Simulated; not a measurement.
**Er3Se: one candidate of a structure search**

The task: take a trial cell of Er3Se to zero force and stress.

Computed with an electronic-structure code (DFT PBE, scalar-relativistic, plane waves, PAW; 4f electrons in the core of a trivalent norm-conserving potential, unless a step's input says otherwise).

## (1) The starting structure

The structure is cubic, space group Pm-3n (No. 223). The conventional cell has a = 6.131 Å, b = 6.131 Å, c = 6.131 Å, α = 90.00°, β = 90.00°, γ = 90.00°. Er (site symmetry -4m2) is surrounded by 2 Er at 3.07 Å and 4 Se at 3.43 Å. Se (site symmetry m-3) is surrounded by 12 Er at 3.43 Å.

Structure file:

```cif
data_structure
_symmetry_space_group_name_H-M 'Pm-3n'
_symmetry_Int_Tables_number 223
_cell_length_a 6.1306
_cell_length_b 6.1306
_cell_length_c 6.1306
_cell_angle_alpha 90.000
_cell_angle_beta 90.000
_cell_angle_gamma 90.000
_cell_volume 230.41
loop_
_atom_site_label
_atom_site_type_symbol
_atom_site_symmetry_multiplicity
_atom_site_Wyckoff_symbol
_atom_site_fract_x
_atom_site_fract_y
_atom_site_fract_z
_atom_site_occupancy
Er1 Er 6 c 0.25000 0.00000 0.50000 1
Se1 Se 2 a 0.00000 0.00000 0.00000 1
```

The cell is invented: species swapped into a database cell of Zr3Sn (Pm-3n, No. 223), with Er on the Zr sites and Se on the Sn sites. Lengths come from tabulated atomic sizes and are only a guess.

## (2) The guess as it stands, on a coarse mesh

input.yaml reads:

```yaml
crystal:
  lattice:
    - [6.13057414, 0.0, 0.0]
    - [0.0, 6.13057414, 0.0]
    - [0.0, 0.0, 6.13057414]
  atoms:
    - { symbol: Er, position: [0.25, 0.0, 0.5] }
    - { symbol: Er, position: [0.5, 0.75, 0.0] }
    - { symbol: Er, position: [0.75, 0.0, 0.5] }
    - { symbol: Er, position: [0.5, 0.25, 0.0] }
    - { symbol: Er, position: [0.0, 0.5, 0.75] }
    - { symbol: Er, position: [0.0, 0.5, 0.25] }
    - { symbol: Se, position: [0.0, 0.0, 0.0] }
    - { symbol: Se, position: [0.5, 0.5, 0.5] }
basis:
  ecutwfc: 770
kpoints:
  mp_grid: { grid: [4, 4, 4] }
hamiltonian:
  xc: pbe
  pseudopotentials:
    kind: paw
    paw: { Er: "pseudopotentials/pbe/nc/lanthanide_3plus/Er.nc.paw" }
scf:
  occupations: { method: gaussian, width: 0.1 }
  lower_state_search: "off"
output:
  forces: true
  stress: true
  eigenvalues: true
```

Started as:

```bash
dft run input.yaml --threads 1 --pin off --max-ram 2560MiB --backend cpu --events-out ev --progress --plain --runs-dir out
```

Output, cut to the lines that bear on the results:

```text
Warning: RAYON_NUM_THREADS=1 ignored (pool sized by the plan → 1); use --threads N
Er: read from a norm-conserving record beside PAW files; such a site has no one-centre terms, and under a hybrid no exact exchange with its core (scaled_semilocal), whatever hamiltonian.pseudopotentials.frozen_core_exchange says
[...]
Pseudopotentials: kind: paw
Pseudopotential: Er, nc, valence charge 11, recommended cutoff 761.918815 eV (normal), <dir>
Pseudopotential: Se, paw, valence charge 16, recommended cutoff 420 eV (normal), Se.paw
Functional definition: PBE
[...]
Crystal: 8 atoms, lattice volume = 230.411 Å³
Basis set: ecut = 770 eV, 11075 PW (Γ), exchange–correlation on 120×120×120 points (8 copies of the dense FFT grid, shifted against one another)
[...]
Entropy (-TS):   -0.066473 eV (-8.309 meV/atom)
Fermi energy:    10.478399 eV
[...]
--- Forces (eV/Å), atoms counted from 1 ---
  atom   1  Er     0.00000000     0.00000000     0.00000000
  atom   2  Er    -0.00000000    -0.00000000     0.00000000
  atom   3  Er     0.00000000    -0.00000000     0.00000000
  atom   4  Er     0.00000000    -0.00000000     0.00000000
  atom   5  Er     0.00000000     0.00000000    -0.00000000
  atom   6  Er     0.00000000     0.00000000    -0.00000000
  atom   7  Se     0.00000000     0.00000000     0.00000000
  atom   8  Se     0.00000000    -0.00000000     0.00000000
[...]
--- Stress (GPa, compression-positive) ---
       -3.523488       0.000000       0.000000
        0.000000      -3.523488       0.000000
        0.000000       0.000000      -3.523488
  P = ⅓ Tr σ = -3.5235 GPa (-35.235 kbar)
--- Band table (eV; the first three rows and the last of 10) ---
[...]
```

Run time: 34 s. Hardware: 1 thread of Arm Neoverse V1, shared host; peak memory 0.73 GiB.

From the probe: pressure -3.5 GPa, largest force 0.00 eV/Å, gap on this mesh none (metal). The relaxation goes to the converged mesh at once.

[end of part 1 of 3]
